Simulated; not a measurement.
**LiI (Lithium Iodide) at revPBE/STO-3G**

Aim: the vertical singlet–triplet gap of LiI (Lithium Iodide) at revPBE/STO-3G, from 2 runs. 

The results are computed with an electronic-structure code.

35 further runs of the same task are left out: 4 that didn't finish, 31 set aside as unsound or not needed.

### 1 The structure to begin with

LiI has 2 atoms, charge 0, and is taken as a singlet. As SMILES, `[Li][I]`. The bond length is the measured one.

Bond lengths: Li1–I2 2.392 Å.

### 2 A single-point energy at revPBE/STO-3G

Contents of in.yaml:

```yaml
crystal:
  periodic: [false, false, false]
  atoms:
    - {symbol: Li, position_ang: [0.000000, 0.000000, 0.000000]}
    - {symbol: I, position_ang: [0.000000, 0.000000, 2.391924]}
basis:
  gaussian: {orbitals: STO-3G}
hamiltonian: {xc: {name: revPBE}}
accuracy: high
```

On the command line:

```sh
$ dft run in.yaml --threads 1 --pin off --max-ram 2610MiB --events-out events.jsonl --progress --plain --runs-dir runs
```

Log:

```text
Warning: RAYON_NUM_THREADS=1 ignored (pool sized by the plan → 1); use --threads N
Functional definition: revPBE
  name "revPBE"
  parameter kappa = 1.245
  parameter beta = 0.06672455060314922
  exchange = pbe_x(kappa = kappa, mu = beta*pi^2/3)
  correlation = pbe_c(beta = beta)
404 factors; integrals over basis functions are off by at most 4.5e-9 eV
mean field evaluation 1: about -186668.8953 eV, gradient 4.9e0 eV
mean field evaluation 2: about -186668.3367 eV, gradient 1.1e1 eV
mean field evaluation 4: about -186669.1268 eV, gradient 2.2e-1 eV
mean field evaluation 8: about -186669.1132 eV, gradient 3.7e-3 eV
mean field evaluation 16: about -186669.1132 eV, gradient 1.2e-8 eV
mean field -186669.11323667 eV, -6859.9633825782 hartree, gradient 1.2e-8 eV, S^2 0.000000; 0 other end points of the search recorded, 0 dependent functions left out
reference -186669.11324016 eV, -6859.9633827064 hartree; 28, 28 occupied and 4, 4 virtual orbitals, 404 factors
Total energy: -186669.11324016 eV, -6859.9633827064 hartree
```

It took 1.3 s on 1 thread of Arm Neoverse V2, shared host; peak memory 0.097 GiB.

### 3 The triplet, same level

Contents of run.yaml:

```yaml
crystal:
  periodic: [false, false, false]
  atoms:
    - {symbol: Li, position_ang: [0.000000, 0.000000, 0.000000]}
    - {symbol: I, position_ang: [0.000000, 0.000000, 2.391924]}
basis:
  gaussian: {orbitals: STO-3G}
magnetization: {spin_polarized: true, initial_magnetization: 2}
hamiltonian: {xc: {name: revPBE}}
accuracy: high
```

On the command line:

```sh
$ dft run run.yaml --threads 1 --pin off --max-ram 2610MiB --events-out events.jsonl --progress --plain --runs-dir runs
```

Log:

```text
Warning: RAYON_NUM_THREADS=1 ignored (pool sized by the plan → 1); use --threads N
[... 6 set-up lines as earlier in the session ...]
404 factors; integrals over basis functions are off by at most 4.5e-9 eV
mean field evaluation 1: about -186664.8030 eV, gradient 5.6e0 eV
mean field evaluation 2: about -186665.2439 eV, gradient 2.0e0 eV
mean field evaluation 4: about -186665.3120 eV, gradient 5.1e-1 eV
mean field evaluation 8: about -186665.3165 eV, gradient 3.3e-1 eV
mean field evaluation 16: about -186665.3190 eV, gradient 2.8e-3 eV
mean field evaluation 32: about -186665.3190 eV, gradient 6.2e-9 eV
mean field evaluation 64: about -186665.0104 eV, gradient 6.8e-1 eV
mean field -186665.31904046 eV, -6859.8239484392 hartree, gradient 2.2e-8 eV, S^2 2.000199; 7 other end points of the search recorded, 0 dependent functions left out
reference -186665.31904390 eV, -6859.8239485655 hartree; 29, 27 occupied and 3, 5 virtual orbitals, 404 factors
Total energy: -186665.31904390 eV, -6859.8239485655 hartree
```

Run time: 7.2 s. Hardware: 1 thread of Arm Neoverse V2, shared host; peak memory 0.13 GiB.

### 4 Outcome

Level: revPBE/STO-3G.

```
                                        quantity           value
                           singlet: total energy  -6859.96338 Eh
                           triplet: total energy  -6859.82395 Eh
                                   triplet: ⟨S²⟩           2.000
vertical energy of the triplet above the singlet        3.794 eV
```

What this shows: At this shape the triplet lies 3.79 eV (366 kJ/mol) above the singlet. In a minimal basis such a difference can be off by several eV, whatever the method. Relativity is left out (singlet) although the molecule holds a heavy atom. Relativity is left out (triplet) although the molecule holds a heavy atom.
